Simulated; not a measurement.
**RbLi: a trial structure relaxed**

Aim: relax RbLi from this start, NaTl (B32) type (Fd-3m, No. 227), and see where it ends.

Method: DFT PBE, scalar-relativistic, plane waves, PAW.

**1. The starting structure**

Symmetry: Fd-3m, No. 227, cubic system. Conventional cell: a = 7.703 Å, b = 7.703 Å, c = 7.703 Å, α = 90.00°, β = 90.00°, γ = 90.00°. Rb (site symmetry -43m) is surrounded by 4 Rb at 3.34 Å and 4 Li at 3.34 Å. Around Li (site symmetry -43m) lie 4 Rb at 3.34 Å and 4 Li at 3.34 Å.

Structure file:

```xyz
4
Lattice="0.0000 3.8517 3.8517 3.8517 0.0000 3.8517 3.8517 3.8517 0.0000" Properties=species:S:1:pos:R:3 pbc="T T T"
Rb    3.8517    3.8517    3.8517
Rb    5.7776    5.7776    5.7776
Li    0.0000    0.0000    0.0000
Li    1.9259    1.9259    1.9259
```

**2. A first look at the start**

input.yaml reads:

```yaml
crystal:
  lattice:
    - [0.0, 3.8517429263, 3.8517429263]
    - [3.8517429263, 0.0, 3.8517429263]
    - [3.8517429263, 3.8517429263, 0.0]
  atoms:
    - { symbol: Rb, position: [0.5, 0.5, 0.5] }
    - { symbol: Rb, position: [0.75, 0.75, 0.75] }
    - { symbol: Li, position: [0.0, 0.0, 0.0] }
    - { symbol: Li, position: [0.25, 0.25, 0.25] }
basis:
  ecutwfc: 420
kpoints:
  mp_grid: { grid: [4, 4, 4] }
hamiltonian:
  xc: pbe
scf:
  occupations: { method: gaussian, width: 0.1 }
  lower_state_search: "off"
output:
  forces: true
  stress: true
  eigenvalues: true
```

On the command line:

```bash
$ dft run input.yaml --threads 1 --pin off --max-ram 2560MiB --backend cpu --events-out ev --progress --plain --runs-dir out
```

What it wrote, cut to the lines that bear on the results:

```text
Warning: RAYON_NUM_THREADS=1 ignored (pool sized by the plan → 1); use --threads N
[...]
Pseudopotentials: kind: paw
Pseudopotential: Rb, paw, valence charge 9, recommended cutoff 420 eV (normal), Rb.paw
Pseudopotential: Li, paw, valence charge 3, recommended cutoff 420 eV (normal), Li.paw
Functional definition: PBE
[...]
Crystal: 4 atoms, lattice volume = 114.288 Å³
Basis set: ecut = 420 eV, 2229 PW (Γ), exchange–correlation on 80×80×80 points (8 copies of the dense FFT grid, shifted against one another)
Bands: 16, of which v1, the nominal top of the filled ones, is band 12 counted from 1 (11 counted from 0)
Symmetry: 48 space group operations
Space group: Fd-3m (ITA 227), of the structure as read, at distance tolerance 4.9e-5 Å
k-points: 8 of 64
[...]
SCF iter   1: F=—  HF=-6941.919377 eV  |F-HF|=—  |Δ(HF+E_count)|=         —  Δρ=1.58e-3  dr2=6.54e-3  ethr=1.77e-3  ⟨swp⟩=6.0  Hψ=732  notcnv=0
[...]
SCF iter   6: F=-6941.918909 eV  HF=-6941.918909 eV  |F-HF|=2.73e-10  |Δ(HF+E_count)|=   4.63e-8  Δρ=8.02e-7  dr2=2.47e-10  ethr=1.52e-10  ⟨swp⟩=4.0  Hψ=564  notcnv=0
[...]
SCF converged after 6 iterations
Free energy (F): -6941.918909 eV
[...]
E sigma→0 (E₀):  -6941.906166 eV
Entropy (-TS):   -0.025487 eV (-6.372 meV/atom)
Fermi energy:    5.411001 eV
[...]
--- Forces (eV/Å), atoms counted from 1 ---
  atom   1  Rb     0.00000000    -0.00000000    -0.00000000
  atom   2  Rb     0.00000000    -0.00000000    -0.00000000
  atom   3  Li     0.00000000     0.00000000    -0.00000000
  atom   4  Li    -0.00000000    -0.00000000     0.00000000
[...]
--- Stress (GPa, compression-positive) ---
        7.002756       0.000000       0.000000
        0.000000       7.002756       0.000000
        0.000000       0.000000       7.002756
  P = ⅓ Tr σ = 7.0028 GPa (70.028 kbar)
--- Band table (eV; the first three rows and the last of 8) ---
  k-point 0: bands = ["-41.4504", "-41.4460", "-23.4495", "-23.0837", "-7.8156", "-7.8156", "-7.8156", "-7.1016", "-7.1016", "-7.1016", "2.2078", "6.7489", "6.7489", "6.7489", "7.3817", "7.3817"]
[...]
```

Wall time 0.69 s (1 thread of Intel Xeon 6975P-C (Granite Rapids), shared host); peak memory 0.35 GiB.

From the probe: pressure 7.0 GPa, largest force 0.00 eV/Å, gap on this mesh none (metal). With stress or forces this large, a rough relaxation on a coarse mesh goes ahead of the careful one.

**3. Rough relaxation on the coarse mesh**

input.yaml, as its differences from that of step 2:

```diff
@@ -23 +23,6 @@
   eigenvalues: true
+relax:
+  adjacent_minimum: "off"
+  f_tol: 0.04
+  max_steps: 70
+  cell: { stress_tol: 0.4 }
```

On the command line:

```bash
$ dft run input.yaml --threads 1 --pin off --max-ram 2560MiB --backend cpu --events-out ev --progress --plain --runs-dir out
```

What it wrote:

```text
Warning: RAYON_NUM_THREADS=1 ignored (pool sized by the plan → 1); use --threads N
Engine: dft, x86_64-unknown-linux-gnu
[... 4 set-up lines as earlier in the session ...]
  parameter kappa = 0.804
  parameter beta = 0.06672455060314922
  exchange = pbe_x(kappa = kappa, mu = beta*pi^2/3)
  correlation = pbe_c(beta = beta)
Crystal: 4 atoms, lattice volume = 114.288 Å³
Basis set: ecut = 420 eV, 2229 PW (Γ), exchange–correlation on 80×80×80 points (8 copies of the dense FFT grid, shifted against one another)
Bands: 16, of which v1, the nominal top of the filled ones, is band 12 counted from 1 (11 counted from 0)
[... 2 set-up lines as earlier in the session ...]
k-points: 8 of 64
Non-local potential: Rb, projectors of the file, l = 0: 3, l = 1: 2, l = 2: 2
Non-local potential: Li, projectors of the file, l = 0: 3, l = 1: 2, l = 2: 1
PAW form: soft (Blöchl's): semilocal exchange-correlation on the pseudo side does not see the compensation charge
PAW one-centre angular grid: Rb, 110 points (default); XC on 64 Gauss nodes
PAW one-centre angular grid: Li, 110 points (default); XC on 64 Gauss nodes
Initial density: superposition of atomic densities (neutral atoms: chi_scale 0, normalization atom), corrected by the library's trained network
Initial wavefunctions: pseudopotential atomic-orbital guess
Functional: x = pbe(κ = 0.804, μ = 0.2195149727645171), c = pbe(β = 0.06672455060314922)
SCF iter   1: F=—  HF=-6941.919378 eV  |F-HF|=—  |Δ(HF+E_count)|=         —  Δρ=1.58e-3  dr2=6.54e-3  ethr=1.77e-3  ⟨swp⟩=6.0  Hψ=732  notcnv=0
preconditioner: auto → none  [insulator: Δε(μ)=0.242 eV  Ē_g=11.523 eV  σ=0.100 eV  W_gap=0.75  n_scr=14 (ndim 8)  ℏωp=13.9 eV  f_vac=0.000  D(μ)=5.10/eV (n_scr^D=58)  ε∞_Penn≈2.5]
SCF iter   2: F=—  HF=-6941.918775 eV  |F-HF|=—  |Δ(HF+E_count)|=   6.03e-4  Δρ=7.76e-4  dr2=1.17e-3  ethr=2.72e-5  ⟨swp⟩=2.1  Hψ=246  notcnv=0
SCF iter   3: F=—  HF=-6941.918898 eV  |F-HF|=—  |Δ(HF+E_count)|=   1.23e-4  Δρ=9.37e-5  dr2=1.08e-5  ethr=4.86e-6  ⟨swp⟩=2.0  Hψ=142  notcnv=0
SCF iter   4: F=—  HF=-6941.918909 eV  |F-HF|=—  |Δ(HF+E_count)|=   1.11e-5  Δρ=3.13e-5  dr2=8.37e-7  ethr=4.51e-8  ⟨swp⟩=2.0  Hψ=209  notcnv=0
iter 5 did not close the SCF: its close was put off for the readings that it lacked (scf_convergence_deferred on its scf_iter line)
SCF iter   5: F=-6941.918909 eV  HF=-6941.918909 eV  |F-HF|=4.22e-8  |Δ(HF+E_count)|=   1.29e-7  Δρ=1.02e-5  dr2=3.64e-8  ethr=3.49e-9  ⟨swp⟩=2.0  Hψ=191  notcnv=0
SCF iter   6: F=-6941.918909 eV  HF=-6941.918909 eV  |F-HF|=2.78e-10  |Δ(HF+E_count)|=   4.61e-8  Δρ=8.01e-7  dr2=2.46e-10  ethr=1.52e-10  ⟨swp⟩=4.0  Hψ=565  notcnv=0
SCF 1 converged in 6 iterations: F = -6941.918909 eV  dr2 = 2.46e-10
relax step   1: F+E_penalty+E_count = -6941.91890923 eV  Δ(F+E_penalty+E_count) = +0.000e0 eV  max|allowed force component| = 1.836e-17 eV/Å  Δτ_max = 0.0000 Å  P = +7.003 GPa  Ω = 114.288 Å³  (6 SCF iters, dr2 threshold 1.00e-7 eV, accepted)
Crystal: 4 atoms, lattice volume = 131.831 Å³
Basis set: ecut = 420 eV, 2637 PW (Γ), exchange–correlation on 80×80×80 points (8 copies of the dense FFT grid, shifted against one another)
Initial density: handed on by an earlier stage of this run
Initial wavefunctions: those handed on with the density
iter 1 solved again at ethr=1.20e-4 eV; its pass at ethr=3.10e-3 eV (dr2=2.88e-2 eV) is discarded
SCF iter   1: F=—  HF=-6942.525142 eV  |F-HF|=—  |Δ(HF+E_count)|=         —  Δρ=2.68e-3  dr2=2.97e-2  ethr=1.20e-4  ⟨swp⟩=1.0  Hψ=841  notcnv=0
preconditioner: auto → Kerker (q_TF=auto, 2.054 Å⁻¹)  [metal: Δε(μ)=0.030 eV  Ē_g=2.504 eV  σ=0.100 eV  W_gap=0.17  n_scr=14 (ndim 8)  ℏωp=6.5 eV  f_vac=0.000  D(μ)=7.27/eV (n_scr^D=64)]
SCF iter   2: F=—  HF=-6942.518913 eV  |F-HF|=—  |Δ(HF+E_count)|=   6.23e-3  Δρ=1.77e-3  dr2=1.62e-2  ethr=1.20e-4  ⟨swp⟩=1.0  Hψ=128  notcnv=0
SCF iter   3: F=—  HF=-6942.512576 eV  |F-HF|=—  |Δ(HF+E_count)|=   6.34e-3  Δρ=6.96e-4  dr2=1.24e-3  ethr=6.75e-5  ⟨swp⟩=2.4  Hψ=192  notcnv=0
SCF iter   4: F=—  HF=-6942.512097 eV  |F-HF|=—  |Δ(HF+E_count)|=   4.79e-4  Δρ=2.34e-4  dr2=8.84e-5  ethr=5.17e-6  ⟨swp⟩=3.0  Hψ=228  notcnv=0
SCF iter   5: F=—  HF=-6942.512076 eV  |F-HF|=—  |Δ(HF+E_count)|=   2.10e-5  Δρ=4.94e-5  dr2=4.19e-6  ethr=3.68e-7  ⟨swp⟩=2.0  Hψ=224  notcnv=0
SCF iter   6: F=-6942.512076 eV  HF=-6942.512076 eV  |F-HF|=2.76e-8  |Δ(HF+E_count)|=   5.43e-8  Δρ=1.25e-5  dr2=3.18e-7  ethr=1.67e-9  ⟨swp⟩=5.0  Hψ=743  notcnv=0
SCF 2 converged in 6 iterations: F = -6942.512076 eV  dr2 = 3.18e-7
relax step   2: F+E_penalty+E_count = -6942.51207614 eV  Δ(F+E_penalty+E_count) = -5.932e-1 eV  max|allowed force component| = 2.833e-17 eV/Å  Δτ_max = 0.0000 Å  P = +4.149 GPa  Ω = 131.831 Å³  energy of the carried Pulay correction = -1.679e-4 eV  (6 SCF iters, dr2 threshold 4.00e-7 eV, accepted)
Crystal: 4 atoms, lattice volume = 151.083 Å³
Basis set: ecut = 420 eV, 2891 PW (Γ), exchange–correlation on 80×80×80 points (8 copies of the dense FFT grid, shifted against one another)
iter 1 solved again at ethr=1.12e-4 eV; its pass at ethr=3.10e-3 eV (dr2=2.69e-2 eV) is discarded
SCF iter   1: F=—  HF=-6942.906764 eV  |F-HF|=—  |Δ(HF+E_count)|=         —  Δρ=2.24e-3  dr2=2.74e-2  ethr=1.12e-4  ⟨swp⟩=1.9  Hψ=876  notcnv=0
preconditioner: auto → none  [insulator: Δε(μ)=0.183 eV  Ē_g=2.440 eV  σ=0.100 eV  W_gap=0.52  n_scr=14 (ndim 8)  ℏωp=6.0 eV  f_vac=0.000  D(μ)=7.15/eV (n_scr^D=58)  ε∞_Penn≈7.1]
SCF iter   2: F=—  HF=-6942.895806 eV  |F-HF|=—  |Δ(HF+E_count)|=   1.10e-2  Δρ=6.77e-4  dr2=1.75e-3  ethr=1.12e-4  ⟨swp⟩=2.5  Hψ=194  notcnv=0
SCF iter   3: F=—  HF=-6942.895315 eV  |F-HF|=—  |Δ(HF+E_count)|=   4.91e-4  Δρ=1.94e-4  dr2=7.67e-5  ethr=7.28e-6  ⟨swp⟩=2.0  Hψ=145  notcnv=0
SCF iter   4: F=—  HF=-6942.895319 eV  |F-HF|=—  |Δ(HF+E_count)|=   4.12e-6  Δρ=2.67e-5  dr2=1.03e-6  ethr=3.19e-7  ⟨swp⟩=2.1  Hψ=175  notcnv=0
SCF iter   5: F=-6942.895320 eV  HF=-6942.895320 eV  |F-HF|=3.58e-10  |Δ(HF+E_count)|=   3.53e-7  Δρ=4.75e-6  dr2=1.60e-8  ethr=1.67e-9  ⟨swp⟩=7.6  Hψ=715  notcnv=0
SCF 3 converged in 5 iterations: F = -6942.895320 eV  dr2 = 1.60e-8
relax step   3: F+E_penalty+E_count = -6942.89531978 eV  Δ(F+E_penalty+E_count) = -3.832e-1 eV  max|allowed force component| = 4.539e-17 eV/Å  Δτ_max = 0.0000 Å  P = +2.351 GPa  Ω = 151.083 Å³  energy of the carried Pulay correction = -3.268e-4 eV  (5 SCF iters, dr2 threshold 4.00e-7 eV, accepted)
Crystal: 4 atoms, lattice volume = 172.123 Å³
Basis set: ecut = 420 eV, 3383 PW (Γ), exchange–correlation on 80×80×80 points (8 copies of the dense FFT grid, shifted against one another)
iter 1 solved again at ethr=9.14e-5 eV; its pass at ethr=3.10e-3 eV (dr2=2.19e-2 eV) is discarded
SCF iter   1: F=—  HF=-6943.120696 eV  |F-HF|=—  |Δ(HF+E_count)|=         —  Δρ=1.72e-3  dr2=2.23e-2  ethr=9.14e-5  ⟨swp⟩=1.4  Hψ=863  notcnv=0
preconditioner: auto → Kerker (q_TF=auto, 1.965 Å⁻¹)  [metal: Δε(μ)=0.040 eV  Ē_g=2.294 eV  σ=0.100 eV  W_gap=0.22  n_scr=14 (ndim 8)  ℏωp=5.7 eV  f_vac=0.000  D(μ)=5.74/eV (n_scr^D=50)]
SCF iter   2: F=—  HF=-6943.116912 eV  |F-HF|=—  |Δ(HF+E_count)|=   3.78e-3  Δρ=1.22e-3  dr2=1.34e-2  ethr=9.14e-5  ⟨swp⟩=1.0  Hψ=128  notcnv=0
SCF iter   3: F=—  HF=-6943.112203 eV  |F-HF|=—  |Δ(HF+E_count)|=   4.71e-3  Δρ=4.71e-4  dr2=1.81e-3  ethr=5.59e-5  ⟨swp⟩=2.0  Hψ=144  notcnv=0
SCF iter   4: F=—  HF=-6943.111475 eV  |F-HF|=—  |Δ(HF+E_count)|=   7.28e-4  Δρ=1.28e-4  dr2=3.59e-5  ethr=7.56e-6  ⟨swp⟩=2.4  Hψ=179  notcnv=0
SCF iter   5: F=—  HF=-6943.111450 eV  |F-HF|=—  |Δ(HF+E_count)|=   2.47e-5  Δρ=4.01e-5  dr2=2.54e-6  ethr=1.50e-7  ⟨swp⟩=2.0  Hψ=224  notcnv=0
SCF iter   6: F=-6943.111452 eV  HF=-6943.111452 eV  |F-HF|=8.79e-8  |Δ(HF+E_count)|=   1.95e-6  Δρ=7.19e-6  dr2=1.29e-7  ethr=1.67e-9  ⟨swp⟩=8.4  Hψ=815  notcnv=0
SCF 4 converged in 6 iterations: F = -6943.111452 eV  dr2 = 1.29e-7
relax step   4: F+E_penalty+E_count = -6943.11145198 eV  Δ(F+E_penalty+E_count) = -2.161e-1 eV  max|allowed force component| = 2.139e-17 eV/Å  Δτ_max = 0.0000 Å  P = +1.039 GPa  Ω = 172.123 Å³  energy of the carried Pulay correction = -4.766e-4 eV  (6 SCF iters, dr2 threshold 4.00e-7 eV, accepted)
Crystal: 4 atoms, lattice volume = 193.386 Å³
Basis set: ecut = 420 eV, 3767 PW (Γ), exchange–correlation on 80×80×80 points (8 copies of the dense FFT grid, shifted against one another)
iter 1 solved again at ethr=5.99e-5 eV; its pass at ethr=3.10e-3 eV (dr2=1.44e-2 eV) is discarded
SCF iter   1: F=—  HF=-6943.193845 eV  |F-HF|=—  |Δ(HF+E_count)|=         —  Δρ=1.23e-3  dr2=1.45e-2  ethr=5.99e-5  ⟨swp⟩=2.0  Hψ=874  notcnv=0
preconditioner: auto → Kerker (q_TF=auto, 1.927 Å⁻¹)  [metal: Δε(μ)=0.070 eV  Ē_g=2.206 eV  σ=0.100 eV  W_gap=0.36  n_scr=14 (ndim 8)  ℏωp=5.3 eV  f_vac=0.000  D(μ)=4.89/eV (n_scr^D=26)]
SCF iter   2: F=—  HF=-6943.191505 eV  |F-HF|=—  |Δ(HF+E_count)|=   2.34e-3  Δρ=8.97e-4  dr2=8.95e-3  ethr=5.99e-5  ⟨swp⟩=1.0  Hψ=128  notcnv=0
SCF iter   3: F=—  HF=-6943.188510 eV  |F-HF|=—  |Δ(HF+E_count)|=   2.99e-3  Δρ=3.61e-4  dr2=1.33e-3  ethr=3.73e-5  ⟨swp⟩=2.0  Hψ=144  notcnv=0
SCF iter   4: F=—  HF=-6943.187966 eV  |F-HF|=—  |Δ(HF+E_count)|=   5.45e-4  Δρ=1.48e-4  dr2=4.44e-5  ethr=5.55e-6  ⟨swp⟩=2.1  Hψ=221  notcnv=0
SCF iter   5: F=—  HF=-6943.187936 eV  |F-HF|=—  |Δ(HF+E_count)|=   3.00e-5  Δρ=3.60e-5  dr2=1.90e-6  ethr=1.85e-7  ⟨swp⟩=2.0  Hψ=211  notcnv=0
SCF iter   6: F=-6943.187936 eV  HF=-6943.187936 eV  |F-HF|=8.34e-8  |Δ(HF+E_count)|=   6.04e-7  Δρ=1.38e-5  dr2=3.87e-7  ethr=1.67e-9  ⟨swp⟩=8.2  Hψ=796  notcnv=0
SCF 5 converged in 6 iterations: F = -6943.187936 eV  dr2 = 3.87e-7
relax step   5: F+E_penalty+E_count = -6943.18793623 eV  Δ(F+E_penalty+E_count) = -7.648e-2 eV  max|allowed force component| = 2.139e-17 eV/Å  Δτ_max = 0.0000 Å  P = +0.174 GPa  Ω = 193.386 Å³  energy of the carried Pulay correction = -6.078e-4 eV  (6 SCF iters, dr2 threshold 4.00e-7 eV, accepted)
Basis set: ecut = 420 eV, 3767 PW (Γ), exchange–correlation on 90×90×90 points (8 copies of the dense FFT grid, shifted against one another)
Initial wavefunctions: pseudopotential atomic-orbital guess (no wavefunctions were taken with the density)
iter 1 solved again at ethr=1.71e-7 eV; its pass at ethr=3.10e-3 eV (dr2=4.10e-5 eV) is discarded
SCF iter   1: F=—  HF=-6943.192534 eV  |F-HF|=—  |Δ(HF+E_count)|=         —  Δρ=5.51e-4  dr2=2.88e-5  ethr=1.71e-7  ⟨swp⟩=3.6  Hψ=1143  notcnv=0
preconditioner: auto → Kerker (q_TF=auto, 1.927 Å⁻¹)  [metal: Δε(μ)=0.061 eV  Ē_g=2.219 eV  σ=0.100 eV  W_gap=0.32  n_scr=14 (ndim 8)  ℏωp=5.3 eV  f_vac=0.000  D(μ)=4.96/eV (n_scr^D=26)]
SCF iter   2: F=—  HF=-6943.196491 eV  |F-HF|=—  |Δ(HF+E_count)|=   3.96e-3  Δρ=2.79e-4  dr2=7.50e-6  ethr=1.20e-7  ⟨swp⟩=2.0  Hψ=226  notcnv=0
SCF iter   3: F=—  HF=-6943.197635 eV  |F-HF|=—  |Δ(HF+E_count)|=   1.14e-3  Δρ=2.45e-5  dr2=4.72e-7  ethr=3.13e-8  ⟨swp⟩=2.0  Hψ=226  notcnv=0
SCF iter   4: F=—  HF=-6943.197683 eV  |F-HF|=—  |Δ(HF+E_count)|=   4.79e-5  Δρ=3.68e-6  dr2=4.17e-8  ethr=1.97e-9  ⟨swp⟩=2.0  Hψ=225  notcnv=0
SCF iter   5: F=-6943.197683 eV  HF=-6943.197683 eV  |F-HF|=6.13e-10  |Δ(HF+E_count)|=   3.79e-8  Δρ=5.47e-7  dr2=9.80e-10  ethr=1.07e-11  ⟨swp⟩=4.4  Hψ=566  notcnv=0
SCF 6 converged in 5 iterations: F = -6943.197683 eV  dr2 = 9.80e-10
relax step   6: F+E_penalty+E_count = -6943.19768263 eV  Δ(F+E_penalty+E_count) = -9.746e-3 eV  max|allowed force component| = 1.735e-17 eV/Å  Δτ_max = 0.0000 Å  P = +0.249 GPa  Ω = 193.386 Å³  stress off target by 2.49e-1 GPa  SCF on the basis re-selected at this cell (its energy is not comparable with the rows above)  (5 SCF iters)
basis re-selected at this cell: Δ(F+E_penalty+E_count) = -9.746e-3 eV, ΔP = +0.076 GPa vs the last step (what re-selecting the basis moved, of the pressure what is left beyond the Pulay correction that the steps carried, after the strain that the cell walked since its last selection, with what the two solves' SCF thresholds leave and, on support functions, any second-order correction that the steps lacked; it is no measure of the basis error at this ecutwfc). The dense FFT grid was sized anew with the basis: this SCF ran on 45×45×45 points, the steps before it on 40×40×40, so part of this shift can come from that change (see relax.cell in the input reference). This SCF's stress stands 2.49e-1 GPa from its target on what of the cell is left free (relax.cell.stress_tol is 4.00e-1 GPa) and its largest allowed force component is 1.73e-17 eV/Å (relax.f_tol is 4.00e-2 eV/Å): within both
SCF converged after 5 iterations
Free energy (F): -6943.197683 eV
Harris-Foulkes:  -6943.197683 eV  (|F-HF|=6.13e-10)
Internal energy: -6943.172890 eV  (E = F + TS)
E sigma→0 (E₀):  -6943.185286 eV
Entropy (-TS):   -0.024792 eV (-6.198 meV/atom)
Fermi energy:    2.266895 eV
--- Per-component energies (eV) ---
  E_band       = -407.193547
  E_kinetic    = 423.820277
  E_local      = -1624.280741  (includes V_loc(G=0)·N_el)
  E_nonlocal   = 280.510395
  E_hartree    = 453.969824
  E_xc         = -278.477879
  E_vxc        = -296.045291  (∫ρ·V_xc dr)
  E_paw        = -5277.982342  (= ΣΔE_a)
  E_vpaw       = -99.137688  (= ΣTr[D̂ρ^β])
  E_aug_tail   = 0.000033  (compensation charges beyond the density's cutoff)
  E_ewald      = -920.732456
  E_smearing   = -0.024792  (= −TS)
  E_closure    = 0.000000  (closes the sum)
  Σ components = -6943.197683   (vs F -6943.197683, Δ=0.00e0)
--- Forces (eV/Å), atoms counted from 1 ---
  atom   1  Rb    -0.00000000     0.00000000    -0.00000000
  atom   2  Rb     0.00000000    -0.00000000     0.00000000
  atom   3  Li    -0.00000000    -0.00000000    -0.00000000
  atom   4  Li     0.00000000     0.00000000     0.00000000
  max |Σ_I F_I| component: 1.39e-17 eV/Å
--- Stress (GPa, compression-positive) ---
        0.249418       0.000000       0.000000
        0.000000       0.249418       0.000000
        0.000000       0.000000       0.249418
  P = ⅓ Tr σ = 0.2494 GPa (2.494 kbar)
--- Band table (eV; the first three rows and the last of 8) ---
  k-point 0: bands = ["-45.3493", "-45.3490", "-26.3905", "-26.3338", "-10.5806", "-10.5806", "-10.5806", "-10.3686", "-10.3686", "-10.3686", "-0.2842", "3.6996", "3.6996", "3.6996", "4.1475", "4.1475"]
  k-point 1: bands = ["-45.3493", "-45.3490", "-26.3845", "-26.3398", "-10.5951", "-10.5951", "-10.5842", "-10.3705", "-10.3542", "-10.3542", "0.0918", "2.5058", "3.2561", "3.2561", "4.3095", "4.4432"]
  k-point 2: bands = ["-45.3492", "-45.3491", "-26.3763", "-26.3480", "-10.6080", "-10.6080", "-10.5888", "-10.3714", "-10.3413", "-10.3413", "1.0993", "1.1039", "3.0299", "3.0299", "4.6845", "4.7366"]
  k-point 7: bands = ["-45.3492", "-45.3492", "-26.3622", "-26.3622", "-10.6373", "-10.6373", "-10.4790", "-10.4790", "-10.3148", "-10.3148", "1.6199", "1.6199", "2.2154", "2.2154", "4.3390", "4.3390"]
--- Relaxed structure (5 steps of the walk, 5 accepted, 1 SCFs on fresh bases) ---
  F+E_penalty+E_count = -6943.19768263 eV   max|allowed force component| = 1.735e-17 eV/Å   (the final SCF, on the basis selected at the relaxed cell)
  cell:  # Å, volume = 193.3859 Å³
    - [-3.311991821382132e-34, 4.589847909295239, 4.589847909295239]
    - [4.589847909295239, 1.7833802115134567e-33, 4.589847909295239]
    - [4.589847909295239, 4.589847909295239, 1.8088570716779344e-33]
  atoms:
    - { symbol: Rb, position: [0.5, 0.5, 0.5] }
    - { symbol: Rb, position: [0.75, 0.75, 0.75] }
    - { symbol: Li, position: [-5.98423119151036e-34, 3.520614716650413e-34, 4.913886190276282e-34] }
    - { symbol: Li, position: [0.25, 0.25, 0.25] }
```

It took 4.3 s on 1 thread of Intel Xeon 6975P-C (Granite Rapids), shared host; peak memory 0.42 GiB.

Step by step:

| step | energy from step 1 (eV/cell) | largest force component (eV/Å) | pressure (GPa) | volume (Å³) |
| --- | --- | --- | --- | --- |
| 1 | 0.0000 | 0.0000 | 7.00 | 114.29 |
| 2 | -0.5932 | 0.0000 | 4.15 | 131.83 |
| 3 | -0.9764 | 0.0000 | 2.35 | 151.08 |
| 4 | -1.1925 | 0.0000 | 1.04 | 172.12 |
| 5 | -1.2690 | 0.0000 | 0.17 | 193.39 |
| 6 | -1.2788 | 0.0000 | 0.25 | 193.39 |

Step 1 is the start. Step 6 repeats the geometry before it on a plane-wave basis chosen anew for that cell, so its energy need not be comparable with the rows above.

Lengths and angles in the start's conventional setting:

|  | before | after | change |
| --- | --- | --- | --- |
| a (Å) | 7.703 | 9.180 | +19.2 % |
| b (Å) | 7.703 | 9.180 | +19.2 % |
| c (Å) | 7.703 | 9.180 | +19.2 % |
| volume (Å³/atom) | 28.57 | 48.35 | +69.2 % |
| shortest distance (Å) | 3.336 | 3.975 | +19.2 % |
| space group (0.01 Å) | Fd-3m | Fd-3m | same |

The run keeps the 48 symmetry operations of the start, so it could not have lowered the symmetry.

(Continued in part 2 of 2.)
